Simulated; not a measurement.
# C5H8ClNO2Ru: relaxing the atoms

Aim: for C5H8ClNO2Ru, 2 runs in a chain (relaxing the atoms).

Computed with an electronic-structure code (DFT PBE, Gaussian basis def2-tzvp, and further levels as typed in the inputs, unless a step's input says otherwise).

### Step 1. The system as given

Bond lengths (14 of 19 bonds, heavy atoms first): Ru1–C2 2.244 Å, Ru1–C3 2.244 Å, Ru1–C4 2.221 Å, C2–C4 1.405 Å, C3–C4 1.405 Å, Ru1–C10 1.922 Å, C10–O11 1.132 Å, Ru1–C12 1.866 Å, C12–O13 1.139 Å, Ru1–Cl14 2.432 Å, Ru1–N15 2.170 Å, C4–H5 1.088 Å, C2–H6 1.084 Å, C2–H7 1.083 Å. Angles (14 of 47 angles, heavy atoms first): Ru1–C2–C4 70.8°, C2–Ru1–C3 66.6°, C2–Ru1–C4 36.7°, C2–Ru1–C10 96.4°, C2–Ru1–C12 98.5°, C2–Ru1–Cl14 85.0°, C2–Ru1–N15 160.6°, C3–Ru1–C4 36.7°, C3–Ru1–C10 160.6°, C3–Ru1–C12 98.5°, C3–Ru1–Cl14 85.0°, C3–Ru1–N15 96.4°, C4–Ru1–C10 130.8°, C4–Ru1–C12 83.9°.

As a file:

```xyz
18

Ru   -0.0048   -0.0048    0.1878
C     2.1830    0.4405   -0.0412
C     0.4405    2.1830   -0.0412
C     1.5450    1.5450    0.5475
H     1.7506    1.7506    1.5958
H     2.2605    0.3624   -1.1191
H     2.9289   -0.0893    0.5390
H    -0.0893    2.9289    0.5390
H     0.3624    2.2605   -1.1191
C     0.1439   -1.9126    0.0112
O     0.2537   -3.0311   -0.1224
C    -0.0792   -0.0792    2.0513
O    -0.1435   -0.1435    3.1869
Cl   -0.0339   -0.0339   -2.2436
N    -2.1591    0.1631   -0.0117
H    -2.4354    0.9647   -0.5702
H    -2.5718   -0.6510   -0.4565
H    -2.6246    0.2655    0.8848
```

### Step 2. Relaxing the atoms: C5H8ClNO2Ru

Input file input.yaml:

```yaml
relax:
  f_tol: 0.001
  max_steps: 200
crystal:
  periodic: [false, false, false]
  atoms:
    - { symbol: Ru, position_ang: [-0.00484, -0.00484, 0.18781] }
    - { symbol: C, position_ang: [2.18302, 0.44051, -0.04124] }
    - { symbol: C, position_ang: [0.44051, 2.18302, -0.04124] }
    - { symbol: C, position_ang: [1.54504, 1.54504, 0.54753] }
    - { symbol: H, position_ang: [1.75057, 1.75057, 1.59577] }
    - { symbol: H, position_ang: [2.26048, 0.36235, -1.11914] }
    - { symbol: H, position_ang: [2.92886, -0.08932, 0.53895] }
    - { symbol: H, position_ang: [-0.08932, 2.92886, 0.53895] }
    - { symbol: H, position_ang: [0.36235, 2.26048, -1.11914] }
    - { symbol: C, position_ang: [0.14387, -1.91262, 0.01117] }
    - { symbol: O, position_ang: [0.25375, -3.03112, -0.12236] }
    - { symbol: C, position_ang: [-0.07921, -0.07921, 2.0513] }
    - { symbol: O, position_ang: [-0.14347, -0.14347, 3.18688] }
    - { symbol: Cl, position_ang: [-0.0339, -0.0339, -2.2436] }
    - { symbol: "N", position_ang: [-2.15912, 0.16309, -0.01165] }
    - { symbol: H, position_ang: [-2.43535, 0.96466, -0.57023] }
    - { symbol: H, position_ang: [-2.57183, -0.65095, -0.45645] }
    - { symbol: H, position_ang: [-2.62457, 0.26554, 0.88483] }
basis:
  gaussian: { orbitals: def2-tzvp }
hamiltonian:
  xc: pbe
```

Started as:

```console
$ dft run input.yaml --threads 4 --pin off --max-ram 6144MiB --backend cpu --events-out ev --progress --plain --runs-dir out
```

Output:

```text
Warning: RAYON_NUM_THREADS=4 ignored (pool sized by the plan → 4); use --threads N
The last accepted step is kept in <dir> (removed where the run ends without a failure and the disk answers)
Engine: dft, aarch64-unknown-linux-gnu
Functional definition: PBE
  parameter kappa = 0.804
  parameter beta = 0.06672455060314922
  exchange = pbe_x(kappa = kappa, mu = beta*pi^2/3)
  correlation = pbe_c(beta = beta)
2319 factors; their error is unknown
mean field evaluation 1: about -25973.0734 eV, gradient 1.1e2 eV
mean field evaluation 2: about -25903.5694 eV, gradient 2.0e2 eV
mean field evaluation 4: about -25989.8409 eV, gradient 6.1e1 eV
mean field evaluation 8: about -25996.6743 eV, gradient 2.3e0 eV
mean field evaluation 16: about -25996.6381 eV, gradient 3.5e-2 eV
mean field -25996.63811755 eV, -955.3588296657 hartree, gradient 1.5e-5 eV, S^2 0.000000; 0 other end points of the search recorded, 0 dependent functions left out
the calculation of the forces begins
reference -25996.63818117 eV, -955.3588320039 hartree; 47, 47 occupied and 326, 326 virtual orbitals, 2319 factors
relax step   1: F+E_penalty+E_count = -25996.63811755 eV  Δ(F+E_penalty+E_count) = +0.000e0 eV  max|allowed force component| = 3.091e0 eV/Å  Δτ_max = 0.0000 Å  (41 SCF iters, accepted)
these checks for a lower state are left out or cut short: starts, cluster_reference, orbital_swaps, neighbouring_geometries, increment
2319 factors; their error is unknown
mean field evaluation 32: about -25996.7806 eV, gradient 2.7e-3 eV
mean field -25996.78057088 eV, -955.3640647290 hartree, gradient 2.3e-5 eV, S^2 0.000000; 0 other end points of the search recorded, 0 dependent functions left out
the calculation of the forces begins
reference -25996.78063343 eV, -955.3640670277 hartree; 47, 47 occupied and 326, 326 virtual orbitals, 2319 factors
relax step   2: F+E_penalty+E_count = -25996.78057088 eV  Δ(F+E_penalty+E_count) = -1.425e-1 eV  max|allowed force component| = 5.321e-1 eV/Å  Δτ_max = 0.1670 Å  (37 SCF iters, accepted)
these checks for a lower state are left out or cut short: starts, cluster_reference, orbital_swaps, neighbouring_geometries, increment
2319 factors; their error is unknown
mean field -25996.79959485 eV, -955.3647638471 hartree, gradient 2.1e-5 eV, S^2 0.000000; 0 other end points of the search recorded, 0 dependent functions left out
the calculation of the forces begins
reference -25996.79965748 eV, -955.3647661489 hartree; 47, 47 occupied and 326, 326 virtual orbitals, 2319 factors
relax step   3: F+E_penalty+E_count = -25996.79959485 eV  Δ(F+E_penalty+E_count) = -1.902e-2 eV  max|allowed force component| = 2.883e-1 eV/Å  Δτ_max = 0.0601 Å  (37 SCF iters, accepted)
[... from here on, the SCF cycles and remarks between the steps are left out ...]
relax step   4: F+E_penalty+E_count = -25996.80530494 eV  Δ(F+E_penalty+E_count) = -5.710e-3 eV  max|allowed force component| = 1.738e-1 eV/Å  Δτ_max = 0.0202 Å  (38 SCF iters, accepted)
relax step   5: F+E_penalty+E_count = -25996.80540632 eV  Δ(F+E_penalty+E_count) = -1.014e-4 eV  max|allowed force component| = 1.072e-1 eV/Å  Δτ_max = 0.0456 Å  (37 SCF iters, accepted)
relax step   6: F+E_penalty+E_count = -25996.80816648 eV  Δ(F+E_penalty+E_count) = -2.760e-3 eV  max|allowed force component| = 3.011e-2 eV/Å  Δτ_max = 0.0267 Å  (38 SCF iters, accepted)
relax step   7: F+E_penalty+E_count = -25996.80849552 eV  Δ(F+E_penalty+E_count) = -3.290e-4 eV  max|allowed force component| = 2.223e-2 eV/Å  Δτ_max = 0.0138 Å  (38 SCF iters, accepted)
relax step   8: F+E_penalty+E_count = -25996.80897328 eV  Δ(F+E_penalty+E_count) = -4.778e-4 eV  max|allowed force component| = 3.066e-2 eV/Å  Δτ_max = 0.0333 Å  (38 SCF iters, accepted)
relax step   9: F+E_penalty+E_count = -25996.79572008 eV  Δ(F+E_penalty+E_count) = +1.325e-2 eV  max|allowed force component| = 5.828e-1 eV/Å  Δτ_max = 0.1793 Å  (36 SCF iters, rejected (line search))
relax step  10: F+E_penalty+E_count = -25996.81001248 eV  Δ(F+E_penalty+E_count) = -1.039e-3 eV  max|allowed force component| = 3.305e-2 eV/Å  Δτ_max = 0.0519 Å  (37 SCF iters, accepted)
relax step  11: F+E_penalty+E_count = -25996.81142040 eV  Δ(F+E_penalty+E_count) = -1.408e-3 eV  max|allowed force component| = 2.048e-1 eV/Å  Δτ_max = 0.0996 Å  (37 SCF iters, accepted)
relax step  12: F+E_penalty+E_count = -25996.81440916 eV  Δ(F+E_penalty+E_count) = -2.989e-3 eV  max|allowed force component| = 2.492e-1 eV/Å  Δτ_max = 0.0741 Å  (37 SCF iters, accepted)
relax step  13: F+E_penalty+E_count = -25996.81830262 eV  Δ(F+E_penalty+E_count) = -3.893e-3 eV  max|allowed force component| = 3.668e-1 eV/Å  Δτ_max = 0.1147 Å  (37 SCF iters, accepted)
relax step  14: F+E_penalty+E_count = -25996.82382419 eV  Δ(F+E_penalty+E_count) = -5.522e-3 eV  max|allowed force component| = 4.917e-1 eV/Å  Δτ_max = 0.1468 Å  (36 SCF iters, accepted)
relax step  15: F+E_penalty+E_count = -25996.83674705 eV  Δ(F+E_penalty+E_count) = -1.292e-2 eV  max|allowed force component| = 3.449e-1 eV/Å  Δτ_max = 0.1187 Å  (37 SCF iters, accepted)
relax step  16: F+E_penalty+E_count = -25996.84173207 eV  Δ(F+E_penalty+E_count) = -4.985e-3 eV  max|allowed force component| = 2.865e-1 eV/Å  Δτ_max = 0.1462 Å  (37 SCF iters, accepted)
relax step  17: F+E_penalty+E_count = -25996.84498532 eV  Δ(F+E_penalty+E_count) = -3.253e-3 eV  max|allowed force component| = 1.870e-1 eV/Å  Δτ_max = 0.0358 Å  (38 SCF iters, accepted)
relax step  18: F+E_penalty+E_count = -25996.85009446 eV  Δ(F+E_penalty+E_count) = -5.109e-3 eV  max|allowed force component| = 1.625e-1 eV/Å  Δτ_max = 0.0433 Å  (38 SCF iters, accepted)
relax step  19: F+E_penalty+E_count = -25996.85146230 eV  Δ(F+E_penalty+E_count) = -1.368e-3 eV  max|allowed force component| = 4.599e-2 eV/Å  Δτ_max = 0.0392 Å  (38 SCF iters, accepted)
relax step  20: F+E_penalty+E_count = -25996.85190408 eV  Δ(F+E_penalty+E_count) = -4.418e-4 eV  max|allowed force component| = 4.062e-2 eV/Å  Δτ_max = 0.0282 Å  (38 SCF iters, accepted)
relax step  21: F+E_penalty+E_count = -25996.85207928 eV  Δ(F+E_penalty+E_count) = -1.752e-4 eV  max|allowed force component| = 1.559e-2 eV/Å  Δτ_max = 0.0169 Å  (39 SCF iters, accepted)
relax step  22: F+E_penalty+E_count = -25996.85210667 eV  Δ(F+E_penalty+E_count) = -2.739e-5 eV  max|allowed force component| = 7.974e-3 eV/Å  Δτ_max = 0.0072 Å  (40 SCF iters, accepted)
relax step  23: F+E_penalty+E_count = -25996.85211169 eV  Δ(F+E_penalty+E_count) = -5.019e-6 eV  max|allowed force component| = 4.075e-3 eV/Å  Δτ_max = 0.0032 Å  (39 SCF iters, accepted)
relax step  24: F+E_penalty+E_count = -25996.85211299 eV  Δ(F+E_penalty+E_count) = -1.297e-6 eV  max|allowed force component| = 1.327e-3 eV/Å  Δτ_max = 0.0010 Å  (40 SCF iters, accepted)
these checks for a lower state are left out or cut short: starts, cluster_reference, orbital_swaps, neighbouring_geometries, increment
2319 factors; their error is unknown
mean field evaluation 192: about -25996.8516 eV, gradient 5.8e-1 eV
mean field -25996.85211320 eV, -955.3666938607 hartree, gradient 2.2e-5 eV, S^2 0.000000; 0 other end points of the search recorded, 0 dependent functions left out
the calculation of the forces begins
reference -25996.85217748 eV, -955.3666962230 hartree; 47, 47 occupied and 326, 326 virtual orbitals, 2319 factors
relax step  25: F+E_penalty+E_count = -25996.85211320 eV  Δ(F+E_penalty+E_count) = -2.100e-7 eV  max|allowed force component| = 8.472e-4 eV/Å  Δτ_max = 0.0005 Å  (40 SCF iters, accepted)
2319 factors; their error is unknown
mean field evaluation 224: about -25996.8521 eV, gradient 8.1e-3 eV
mean field -25996.85211320 eV, -955.3666938607 hartree, gradient 2.2e-5 eV, S^2 0.000000; 1 other end points of the search recorded, 0 dependent functions left out
the calculation of the forces begins
reference -25996.85217748 eV, -955.3666962230 hartree; 47, 47 occupied and 326, 326 virtual orbitals, 2319 factors
Total energy: -25996.85217748 eV, -955.3666962230 hartree
Atom 0 at     0.010305    -0.010981     0.188064 Å, force    -0.000410     0.000751    -0.000847 eV/Å
Atom 1 at     2.141414     0.444246    -0.067140 Å, force    -0.000005     0.000067     0.000115 eV/Å
Atom 2 at     0.440894     2.242393     0.059369 Å, force    -0.000026    -0.000209    -0.000026 eV/Å
Atom 3 at     1.531489     1.541805     0.608007 Å, force     0.000173     0.000062     0.000163 eV/Å
Atom 4 at     1.763588     1.690845     1.667524 Å, force     0.000008    -0.000028    -0.000071 eV/Å
Atom 5 at     2.251022     0.465914    -1.152748 Å, force    -0.000156    -0.000083     0.000066 eV/Å
Atom 6 at     2.889806    -0.137003     0.472727 Å, force     0.000006    -0.000038     0.000033 eV/Å
Atom 7 at    -0.078714     2.969095     0.686536 Å, force    -0.000033    -0.000127    -0.000014 eV/Å
Atom 8 at     0.343390     2.361623    -1.020925 Å, force     0.000051     0.000054     0.000015 eV/Å
Atom 9 at     0.171779    -1.878979    -0.018754 Å, force    -0.000065    -0.000466     0.000438 eV/Å
Atom 10 at     0.360585    -3.012909    -0.145491 Å, force     0.000117     0.000220    -0.000293 eV/Å
Atom 11 at    -0.046097    -0.189222     2.020784 Å, force     0.000387    -0.000206     0.000319 eV/Å
Atom 12 at    -0.114288    -0.323667     3.175322 Å, force    -0.000195     0.000142    -0.000076 eV/Å
Atom 13 at    -0.179623     0.103070    -2.264749 Å, force     0.000113    -0.000072    -0.000093 eV/Å
Atom 14 at    -2.187804     0.140474    -0.027044 Å, force     0.000228     0.000216    -0.000085 eV/Å
Atom 15 at    -2.264688     0.155359    -1.054007 Å, force     0.000090    -0.000075     0.000059 eV/Å
Atom 16 at    -2.723165    -0.646869     0.341725 Å, force    -0.000260    -0.000401     0.000144 eV/Å
Atom 17 at    -2.583053     1.003495     0.348941 Å, force    -0.000023     0.000192     0.000155 eV/Å
Dipole moment:    -0.600499     0.392386     0.556408 e Å
```

It took 6.5 min on 4 threads of Arm Neoverse N1, shared host; peak memory 0.84 GiB.

Relaxation path:

| step | E - E(step 1) (eV) | largest force component (eV/Å) |
| --- | --- | --- |
| 1 | 0.0000 | 3.0909 |
| 2 | -0.1425 | 0.5321 |
| 3 | -0.1615 | 0.2883 |
| 4 | -0.1672 | 0.1738 |
| 5 | -0.1673 | 0.1072 |
| 6 | -0.1700 | 0.0301 |
| 7 | -0.1704 | 0.0222 |
| 8 | -0.1709 | 0.0307 |
| 9 | -0.1576 | 0.5828 |
| 10 | -0.1719 | 0.0331 |
| 11 | -0.1733 | 0.2048 |
| 12 | -0.1763 | 0.2492 |
| 13 | -0.1802 | 0.3668 |
| 14 | -0.1857 | 0.4917 |
| 15 | -0.1986 | 0.3449 |
| 16 | -0.2036 | 0.2865 |
| 17 | -0.2069 | 0.1870 |
| 18 | -0.2120 | 0.1625 |
| 19 | -0.2133 | 0.0460 |
| 20 | -0.2138 | 0.0406 |
| 21 | -0.2140 | 0.0156 |
| 22 | -0.2140 | 0.0080 |
| 23 | -0.2140 | 0.0041 |
| 24 | -0.2140 | 0.0013 |
| 25 | -0.2140 | 0.0008 |

Step 1 is the start. Step 9 was tried and not accepted.

Before: Bond lengths (14 of 19 bonds, heavy atoms first): Ru1–C2 2.244 Å, Ru1–C3 2.244 Å, Ru1–C4 2.221 Å, C2–C4 1.405 Å, C3–C4 1.405 Å, Ru1–C10 1.922 Å, C10–O11 1.132 Å, Ru1–C12 1.866 Å, C12–O13 1.139 Å, Ru1–Cl14 2.432 Å, Ru1–N15 2.170 Å, C4–H5 1.088 Å, C2–H6 1.084 Å, C2–H7 1.083 Å. Angles (14 of 47 angles, heavy atoms first): Ru1–C2–C4 70.8°, C2–Ru1–C3 66.6°, C2–Ru1–C4 36.7°, C2–Ru1–C10 96.4°, C2–Ru1–C12 98.5°, C2–Ru1–Cl14 85.0°, C2–Ru1–N15 160.6°, C3–Ru1–C4 36.7°, C3–Ru1–C10 160.6°, C3–Ru1–C12 98.5°, C3–Ru1–Cl14 85.0°, C3–Ru1–N15 96.4°, C4–Ru1–C10 130.8°, C4–Ru1–C12 83.9°.

After: Bond lengths (14 of 19 bonds, heavy atoms first): Ru1–C2 2.194 Å, Ru1–C3 2.298 Å, Ru1–C4 2.214 Å, C2–C4 1.426 Å, C3–C4 1.408 Å, Ru1–C10 1.886 Å, C10–O11 1.157 Å, Ru1–C12 1.842 Å, C12–O13 1.164 Å, Ru1–Cl14 2.463 Å, Ru1–N15 2.214 Å, C4–H5 1.095 Å, C2–H6 1.091 Å, C2–H7 1.091 Å. Angles (14 of 47 angles, heavy atoms first): Ru1–C2–C4 71.9°, C2–Ru1–C3 66.9°, C2–Ru1–C4 37.7°, C2–Ru1–C10 96.3°, C2–Ru1–C12 99.5°, C2–Ru1–Cl14 87.1°, C2–Ru1–N15 159.9°, C3–Ru1–C4 36.3°, C3–Ru1–C10 161.6°, C3–Ru1–C12 99.0°, C3–Ru1–Cl14 85.0°, C3–Ru1–N15 96.5°, C4–Ru1–C10 131.0°, C4–Ru1–C12 84.3°.

### Step 3. Relaxing the atoms: PBE0, Gaussian basis def2-tzvp

It takes the final geometry of step 2.

Input file input.yaml:

```yaml
relax:
  f_tol: 0.001
  max_steps: 200
crystal:
  periodic: [false, false, false]
  atoms:
    - { symbol: Ru, position_ang: [0.01030523, -0.01098111, 0.18806425] }
    - { symbol: C, position_ang: [2.14141367, 0.44424635, -0.06713994] }
    - { symbol: C, position_ang: [0.44089419, 2.24239296, 0.05936902] }
    - { symbol: C, position_ang: [1.53148874, 1.54180507, 0.60800671] }
    - { symbol: H, position_ang: [1.76358825, 1.69084526, 1.66752424] }
    - { symbol: H, position_ang: [2.25102179, 0.46591437, -1.15274833] }
    - { symbol: H, position_ang: [2.88980604, -0.13700251, 0.47272716] }
    - { symbol: H, position_ang: [-0.07871376, 2.96909546, 0.68653582] }
    - { symbol: H, position_ang: [0.34339044, 2.36162254, -1.02092481] }
    - { symbol: C, position_ang: [0.17177928, -1.87897896, -0.01875407] }
    - { symbol: O, position_ang: [0.36058489, -3.01290931, -0.14549117] }
    - { symbol: C, position_ang: [-0.046097, -0.18922227, 2.02078378] }
    - { symbol: O, position_ang: [-0.11428839, -0.32366663, 3.17532213] }
    - { symbol: Cl, position_ang: [-0.17962259, 0.10306981, -2.26474858] }
    - { symbol: "N", position_ang: [-2.1878045, 0.14047386, -0.02704406] }
    - { symbol: H, position_ang: [-2.26468839, 0.15535894, -1.05400728] }
    - { symbol: H, position_ang: [-2.72316528, -0.64686914, 0.34172458] }
    - { symbol: H, position_ang: [-2.5830526, 1.00349532, 0.34894054] }
basis:
  gaussian: { orbitals: def2-tzvp }
hamiltonian:
  xc: pbe0
```

Started as:

```console
$ dft run input.yaml --threads 4 --pin off --max-ram 6144MiB --backend cpu --events-out ev --progress --plain --runs-dir out
```

Output, shortened:

```text
Warning: RAYON_NUM_THREADS=4 ignored (pool sized by the plan → 4); use --threads N
[...]
Functional definition: PBE0
[...]
2355 factors; their error is unknown
[...]
mean field -25996.37569948 eV, -955.3491859796 hartree, gradient 4.2e-5 eV, S^2 0.000000; 0 other end points of the search recorded, 0 dependent functions left out
[...]
reference -25996.37574486 eV, -955.3491876474 hartree; 47, 47 occupied and 326, 326 virtual orbitals, 2355 factors
relax step   1: F+E_penalty+E_count = -25996.37569948 eV  Δ(F+E_penalty+E_count) = +0.000e0 eV  max|allowed force component| = 1.910e0 eV/Å  Δτ_max = 0.0000 Å  (38 SCF iters, accepted)
[...]
relax step   4: F+E_penalty+E_count = -25996.43803036 eV  Δ(F+E_penalty+E_count) = -1.191e-3 eV  max|allowed force component| = 6.353e-2 eV/Å  Δτ_max = 0.0131 Å  (40 SCF iters, accepted)
[...]
Atom 8 at     0.338280     2.345005    -1.011287 Å, force    -0.000079    -0.000188     0.000013 eV/Å
Atom 9 at     0.168219    -1.871254    -0.031020 Å, force    -0.000088     0.000470    -0.000042 eV/Å
Atom 10 at     0.349440    -2.986832    -0.167962 Å, force     0.000057    -0.000000    -0.000004 eV/Å
Atom 11 at    -0.040116    -0.176250     2.014000 Å, force    -0.000194     0.000364    -0.000447 eV/Å
Atom 12 at    -0.093301    -0.302561     3.151924 Å, force     0.000042    -0.000172     0.000292 eV/Å
Atom 13 at    -0.162973     0.101364    -2.251732 Å, force    -0.000054     0.000173     0.000002 eV/Å
Atom 14 at    -2.168620     0.141096    -0.023707 Å, force     0.000070    -0.000431     0.000007 eV/Å
Atom 15 at    -2.255466     0.147726    -1.039823 Å, force     0.000042     0.000283     0.000104 eV/Å
Atom 16 at    -2.705852    -0.630823     0.350772 Å, force     0.000078     0.000098     0.000199 eV/Å
Atom 17 at    -2.553750     1.003200     0.341057 Å, force     0.000033     0.000034    -0.000282 eV/Å
Dipole moment:    -0.607412     0.331422     0.666696 e Å
```

Run time: 7.5 min. Hardware: 4 threads of Arm Neoverse N1, shared host; peak memory 2.1 GiB.

The steps of the relaxation:

| step | energy from step 1 (eV) | largest force component (eV/Å) |
| --- | --- | --- |
| 1 | 0.0000 | 1.9097 |
| 2 | -0.0585 | 0.1879 |
| 3 | -0.0611 | 0.1304 |
| 4 | -0.0623 | 0.0635 |
| 5 | -0.0624 | 0.0438 |
| 6 | -0.0625 | 0.0232 |
| 7 | -0.0625 | 0.0062 |
| 8 | -0.0623 | 0.0429 |
| 9 | -0.0626 | 0.0072 |
| 10 | -0.0626 | 0.0027 |
| 11 | -0.0626 | 0.0017 |
| 12 | -0.0626 | 0.0007 |

Step 1 is the start. Step 8 was tried and not accepted.

Before: Bond lengths (14 of 19 bonds, heavy atoms first): Ru1–C2 2.194 Å, Ru1–C3 2.298 Å, Ru1–C4 2.214 Å, C2–C4 1.426 Å, C3–C4 1.408 Å, Ru1–C10 1.886 Å, C10–O11 1.157 Å, Ru1–C12 1.842 Å, C12–O13 1.164 Å, Ru1–Cl14 2.463 Å, Ru1–N15 2.214 Å, C4–H5 1.095 Å, C2–H6 1.091 Å, C2–H7 1.091 Å. Angles (14 of 47 angles, heavy atoms first): Ru1–C2–C4 71.9°, C2–Ru1–C3 66.9°, C2–Ru1–C4 37.7°, C2–Ru1–C10 96.3°, C2–Ru1–C12 99.5°, C2–Ru1–Cl14 87.1°, C2–Ru1–N15 159.9°, C3–Ru1–C4 36.3°, C3–Ru1–C10 161.6°, C3–Ru1–C12 99.0°, C3–Ru1–Cl14 85.0°, C3–Ru1–N15 96.5°, C4–Ru1–C10 131.0°, C4–Ru1–C12 84.3°.

After: Bond lengths (14 of 19 bonds, heavy atoms first): Ru1–C2 2.177 Å, Ru1–C3 2.265 Å, Ru1–C4 2.196 Å, C2–C4 1.415 Å, C3–C4 1.399 Å, Ru1–C10 1.889 Å, C10–O11 1.138 Å, Ru1–C12 1.837 Å, C12–O13 1.146 Å, Ru1–Cl14 2.445 Å, Ru1–N15 2.190 Å, C4–H5 1.088 Å, C2–H6 1.084 Å, C2–H7 1.084 Å. Angles (14 of 47 angles, heavy atoms first): Ru1–C2–C4 71.9°, C2–Ru1–C3 67.2°, C2–Ru1–C4 37.7°, C2–Ru1–C10 96.0°, C2–Ru1–C12 98.9°, C2–Ru1–Cl14 87.0°, C2–Ru1–N15 160.4°, C3–Ru1–C4 36.5°, C3–Ru1–C10 161.6°, C3–Ru1–C12 98.8°, C3–Ru1–Cl14 85.2°, C3–Ru1–N15 96.6°, C4–Ru1–C10 130.9°, C4–Ru1–C12 83.9°.

### Step 4. The runs side by side

| step | level | energy (eV) | charge | 2S+1 typed | ⟨S²⟩ | dipole (D) | time |
| --- | --- | --- | --- | --- | --- | --- | --- |
| 2 | PBE, Gaussian basis def2-tzvp | -25996.852 | 0 | 1 | 0.00 | 4.36 | 6.5 min |
| 3 | PBE0, Gaussian basis def2-tzvp | -25996.438 | 0 | 1 | 0.00 | 4.62 | 7.5 min |

Totals of different systems or levels have different zeros; only balanced differences at one level mean anything.

In words: The rows set the runs side by side; convergence of the settings was not tested in this session.
